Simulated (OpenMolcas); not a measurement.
# Ir⁵⁺ among point charges: CASSCF and CASPT2 levels and susceptibility

Aim: the splitting of the states of Ir⁵⁺ in the field of 4 point charges, its lowest levels with spin-orbit coupling and its magnetic susceptibility.

Method: state-averaged CASSCF and CASPT2, spin-orbit coupling by RASSI with atomic mean-field integrals. Code: OpenMolcas 26.06.

### Step 1. What is computed

```
Species                           : Ir⁵⁺ (iridium, Z = 77, 72 electrons)
Basis                             : ANO-RCC-VDZP [7s6p4d2f], 59 functions
Scalar Hamiltonian                : DKH2, point nucleus
Inactive shells                   : 1s 2s 2p 3s 3p 3d 4s 4p 4d 4f 5s 5p
Active space                      : 4 electrons in 5 orbitals (5d)
Some configurations of this space : 5d⁴
Orbitals                          : optimised for each spin and parity, averaged over all roots
```

Outer shells as boxes (Hund's rule):

5d4
```
5d [↑ ][↑ ][↑ ][↑ ][  ]
```

The ion sits among 4 point charges of -1 e arranged as a tetrahedron (Td), 1.86 Å from the ion.

Each step is its own input file, run in one work folder so that later steps find the files of earlier ones. Labels, J, g values, rates, χT and fits are worked out afterwards by a script from the matrices that RASSI stores.

### Step 2. GATEWAY and SEWARD: basis and integrals

File a.inp:

```
&GATEWAY
Coord
1

Ir 0.0 0.0 0.0
Basis=ANO-RCC-VDZP
Group=NoSym
NoMove
AngMom=0.0 0.0 0.0
AMFI
XField
4 Angstrom 0
1.073872 1.073872 1.073872 -1.000000
1.073872 -1.073872 -1.073872 -1.000000
-1.073872 1.073872 -1.073872 -1.000000
-1.073872 -1.073872 1.073872 -1.000000
&SEWARD
```

Run with:

```sh
> OMP_NUM_THREADS=1 MOLCAS_MEM=1689 MOLCAS_PROJECT=a pymolcas a.inp > a.log
```

What it wrote:

```text
Basis set label: IR.ANO-RCC...7S6P4D2F.

      Electronic valence basis set:
      ------------------
      Associated Effective Charge  77.000000 au
      Associated Actual Charge     77.000000 au
      Nuclear Model: Point charge

      Shell  nPrim  nBasis  Cartesian Spherical Contaminant
         s      24       7        X
         p      21       6        X
         d      15       4                 X
         f      11       2                 X
                  Relativistic Douglas-Kroll-Hess integrals:
                    - DKH order of Hamiltonian: 2
                    - DKH order of Properties : 0
                  Atomic mean-field integrals
```

### Step 3. CASSCF: quintets, 5 roots

File a.inp:

```
&RASSCF
FileOrb=start.orb
Symmetry=1
Spin=5
nActEl=4 0 0
Inactive=34
Ras2=5
CIRoot=5 5 1
SDav=5
CIMx=300
Iter=120 100
PrWF=0.3
OrbListing=Nothing
MaxOrb=0
>>> COPY $Project.JobIph JOB001
```

Run with:

```sh
> OMP_NUM_THREADS=1 MOLCAS_MEM=1689 MOLCAS_PROJECT=a pymolcas a.inp > a.log
```

start.orb holds the contracted functions of the basis, ordered by shell, or the orbitals of the step before.

What it wrote, cut to the lines that bear on the results:

```text
[...]
      Number of active orbitals                  5
[...]
      Spin quantum number                      2.0
[...]
      Active orbitals                            5
[...]
      Number of CSFs                             5
      Number of root(s) required                 5
[...]
      Convergence after  7 iterations
[...]
      Natural orbitals and occupation numbers for root  1
      sym 1:   1.000000   1.000000   1.000000   0.000000   1.000000
      Natural orbitals and occupation numbers for root  2
      sym 1:   1.000000  -0.000000   1.000000   1.000000   1.000000
      Natural orbitals and occupation numbers for root  3
      sym 1:  -0.000000   1.000000   1.000000   1.000000   1.000000
::    RASSCF root number  1 Total energy: -17810.86548218
::    RASSCF root number  2 Total energy: -17810.86548218
::    RASSCF root number  3 Total energy: -17810.86548218
::    RASSCF root number  4 Total energy: -17810.85484443
::    RASSCF root number  5 Total energy: -17810.85484443
```

### Step 4. CASSCF: triplets, 45 roots

File a.inp:

```
&RASSCF
FileOrb=start.orb
Symmetry=1
Spin=3
nActEl=4 0 0
Inactive=34
Ras2=5
CIRoot=45 45 1
SDav=45
CIMx=300
Iter=120 100
PrWF=0.3
OrbListing=Nothing
MaxOrb=0
>>> COPY $Project.JobIph JOB002
```

What it wrote, cut to the lines that bear on the results:

```text
[...]
      Number of active orbitals                  5
[...]
      Spin quantum number                      1.0
[...]
      Active orbitals                            5
[...]
      Number of CSFs                            45
      Number of root(s) required                45
[...]
      Convergence after  7 iterations
[...]
      Natural orbitals and occupation numbers for root  1
      sym 1:   0.232997   1.218414   1.461060   0.442466   0.645062
      Natural orbitals and occupation numbers for root  2
      sym 1:   1.164590   1.513377   0.399942   0.234200   0.687891
      Natural orbitals and occupation numbers for root  3
      sym 1:   0.400725   1.168256   1.509444   0.687606   0.233969
::    RASSCF root number  1 Total energy: -17810.78183972
::    RASSCF root number  2 Total energy: -17810.78183972
::    RASSCF root number  3 Total energy: -17810.78183972
[...]
::    RASSCF root number 27 Total energy: -17810.74460209
::    RASSCF root number 28 Total energy: -17810.74344254
::    RASSCF root number 29 Total energy: -17810.74344254
::    RASSCF root number 30 Total energy: -17810.74344254
```

### Step 5. Reference wave functions, singlets, 50 roots

File a.inp:

```
&RASSCF
FileOrb=start.orb
Symmetry=1
Spin=1
nActEl=4 0 0
Inactive=34
Ras2=5
CIRoot=50 50 1
SDav=50
CIMx=300
Iter=120 100
PrWF=0.3
OrbListing=Nothing
MaxOrb=0
>>> COPY $Project.JobIph JOB003
```

What it wrote, cut to the lines that bear on the results:

```text
[...]
      Number of active orbitals                  5
[...]
      Spin quantum number                      0.0
[...]
      Active orbitals                            5
[...]
      Number of CSFs                            50
      Number of root(s) required                50
[...]
      Convergence after  7 iterations
[...]
      Natural orbitals and occupation numbers for root  1
      sym 1:   1.812919   0.124721   1.812919   0.124721   0.124721
      Natural orbitals and occupation numbers for root  2
      sym 1:   1.207868   1.615002   0.314582   0.088402   0.774146
      Natural orbitals and occupation numbers for root  3
      sym 1:   0.082431   1.401571   0.558345   0.536278   1.421375
::    RASSCF root number  1 Total energy: -17810.74667895
::    RASSCF root number  2 Total energy: -17810.73989042
::    RASSCF root number  3 Total energy: -17810.73989042
[...]
::    RASSCF root number 27 Total energy: -17810.68182626
::    RASSCF root number 28 Total energy: -17810.68182626
::    RASSCF root number 29 Total energy: -17810.66673252
::    RASSCF root number 30 Total energy: -17810.66416644
```

### Step 6. State interaction with spin-orbit coupling

File a.inp:

```
&RASSI
NrOfJobIphs=3 5 45 50
1 2 3 4 5
1 2 3 4 5 6 7 8 9 10 11 12 13 14 15 16 17 18 19 20 21 22 23 24 25 26 27
28 29 30 31 32 33 34 35 36 37 38 39 40 41 42 43 44 45
1 2 3 4 5 6 7 8 9 10 11 12 13 14 15 16 17 18 19 20 21 22 23 24 25 26 27
28 29 30 31 32 33 34 35 36 37 38 39 40 41 42 43 44 45 46 47 48 49 50
IphNames
JOB001
JOB002
JOB003
EJob
SpinOrbit
DIPRint=1.0
SOCoupling=1000.0
Subsets=2
Property=9
'ANGMOM' 1 'ANGMOM' 2 'ANGMOM' 3 'MLTPL  1' 1 'MLTPL  1' 2 'MLTPL  1' 3
'AMFI' 1 'AMFI' 2 'AMFI' 3
SOProperty=3
'ANGMOM' 1 'ANGMOM' 2 'ANGMOM' 3
```

Run with:

```sh
> OMP_NUM_THREADS=1 MOLCAS_MEM=1689 MOLCAS_PROJECT=a pymolcas a.inp > a.log
```

What it wrote, cut to the lines that bear on the results:

```text
SPIN-FREE ENERGIES:
  (Shifted by EMIN (a.u.) =     -17810.8654821752)
 SF State       Relative EMIN(au)   Rel lowest level(eV)    D:o, cm**(-1)      L_eff
     1             0.0000000000        0.0000000000              0.0000         2.0
     2             0.0000000000        0.0000000000              0.0000         2.0
     3             0.0000000000        0.0000000000              0.0000         2.0
     4             0.0106377413        0.2894676883           2334.7144         2.0
     5             0.0106377413        0.2894676883           2334.7144         2.0
     6             0.0836424511        2.2760270442          18357.3961         4.5
     7             0.0836424511        2.2760270442          18357.3961         4.5
     8             0.0836424511        2.2760270442          18357.3961         4.5
     9             0.0878974447        2.3918113177          19291.2593         4.8
    10             0.0878974447        2.3918113177          19291.2593         4.8
[...]
Eigenvalues of complex Hamiltonian:
   -----------------------------------
  (Shifted by EMIN (a.u.) =     -17810.8654821752)
 SO State       Relative EMIN(au)   Rel lowest level(eV)    D:o, cm**(-1)     J-value
     1            -0.0746499300        0.0000000000              0.0000         0.1
     2            -0.0497779377        0.6768013902           5458.7713         0.9
     3            -0.0497779377        0.6768013902           5458.7713         0.7
     4            -0.0497779377        0.6768013902           5458.7713         0.8
     5            -0.0293202898        1.2334823473           9948.7061         1.4
     6            -0.0293202898        1.2334823473           9948.7061         1.8
     7            -0.0293202898        1.2334823473           9948.7061         1.5
     8            -0.0260050337        1.3236950637          10676.3207         2.0
     9            -0.0260050337        1.3236950637          10676.3207         1.1
    10            -0.0128140935        1.6826388321          13571.3974         2.5
    11            -0.0128140935        1.6826388321          13571.3974         2.2
[...]
```

These steps: 26 s of run time, 1 thread, shared host.

Spin-free states, with their symmetry labels:

| state | degeneracy | E (cm-1) | free-ion L (%) |
| --- | --- | --- | --- |
| 5T2 | 3 | 0 | D (100) |
| 5E | 2 | 2335 | D (100) |
| 3T1 | 3 | 18357 | H (80) |
| 3T2 | 3 | 19291 | H (91) |
| 3T1 | 3 | 20327 | H (73) |
| 3E | 2 | 21120 | H (96) |
| 3T1 | 3 | 22536 | P (68) |
| 3T2 | 3 | 22824 | G (51) |
| 3T1 | 3 | 23921 | F (50) |
| 3A2 | 1 | 24247 | F (100) |
| 3T2 | 3 | 24481 | F (50) |
| 3E | 2 | 25269 | G (95) |
| 1A1 | 1 | 26074 | I (59) |
| 3A1 | 1 | 26530 | G (100) |
| 3T1 | 3 | 26785 | G (67) |
| 1T1 | 3 | 27564 | I (76) |
| 1T2 | 3 | 28960 | I (97) |
| 1E | 2 | 30395 | I (50) |
| 1A2 | 1 | 30927 | I (99) |
| 1A1 | 1 | 31027 | G (52) |
| 3T2 | 3 | 31077 | D (98) |
| 1T2 | 3 | 31081 | I (90) |
| 1T1 | 3 | 31754 | G (76) |
| 3E | 2 | 32520 | D (98) |

With spin-orbit coupling:

| E (cm-1) | Degeneracy | Label | 2S+1 |
| --- | --- | --- | --- |
| 0.0 | 1 | A1 | 5 |
| 5459 | 3 | T1 | 5 |
| 9949 | 3 | T2 | 5 |
| 10676 | 2 | E | 5 |
| 13571 | 3 | T1 | 5 |
| 14321 | 3 | T2 | 5 |
| 15345 | 1 | A2 | 5 |
| 16734 | 3 | T2 | 5 |
| 16847 | 2 | E | 5 |
| 16934 | 1 | A1 | 5 |
| 16946 | 3 | T1 | 5 |
| 23373 | 1 | A1 | 3 |
| 25842 | 3 | T1 | 3 |
| 25858 | 2 | E | 3 |
| 26571 | 3 | T2 | 3 |
| 26914 | 1 | A1 | 3 |
| 29636 | 1 | A2 | 3 |
| 30680 | 3 | T2 | 3 |
| 31203 | 3 | T1 | 3 |
| 31805 | 3 | T1 | 3 |
| 32000 | 3 | T2 | 3 |
| 32142 | 2 | E | 3 |
| 33258 | 3 | T1 | 3 |
| 33407 | 3 | T2 | 3 |

The table of states holds 24 of 43 computed; the rest, higher up, is left out.

Powder χT (cm³ K/mol): 0.00 at 2 K, 0.00 at 5 K, 0.00 at 10 K, 0.00 at 20 K, 0.01 at 50 K, 0.02 at 100 K, 0.02 at 150 K, 0.03 at 200 K, 0.04 at 250 K, 0.05 at 300 K.

A ligand-field fit to the states below 45000 cm-1 gives 10Dq = -2416 cm-1, B = 936 cm-1 and C = 3908 cm-1 (C/B = 4.18), with a deviation of 25 cm-1.

Orbitals of the lowest block (energies include the constant potential of the surroundings):

| shell | space | energy (hartree) | mean occupation | ⟨r²⟩ (bohr²) |
| --- | --- | --- | --- | --- |
| 1s | inactive | -2807.4699 | 2.000 | 0.000388 |
| 2s | inactive | -497.9253 | 2.000 | 0.00633 |
| 2p | inactive | -434.7931 | 6.000 | 0.00529 |
| 3s | inactive | -119.8292 | 2.000 | 0.0413 |
| 3p | inactive | -100.9244 | 6.000 | 0.0421 |
| 3d | inactive | -79.1046 | 10.000 | 0.0352 |
| 4s | inactive | -27.8047 | 2.000 | 0.203 |
| 4p | inactive | -21.4586 | 6.000 | 0.229 |
| 4d | inactive | -13.3084 | 10.000 | 0.264 |
| 4f | inactive | -4.2470 | 14.000 | 0.339 |
| 5s | inactive | -5.3966 | 2.000 | 1.09 |
| 5p | inactive | -3.5875 | 6.000 | 1.38 |
| 5d | RAS2 |  | 4.000 | 2.32 |

(Continued in part 2 of 2.)

Run times: of two timed runs behind this, the shorter took 21 s of wall time and the longer 26 s, on one thread (processor not recorded).
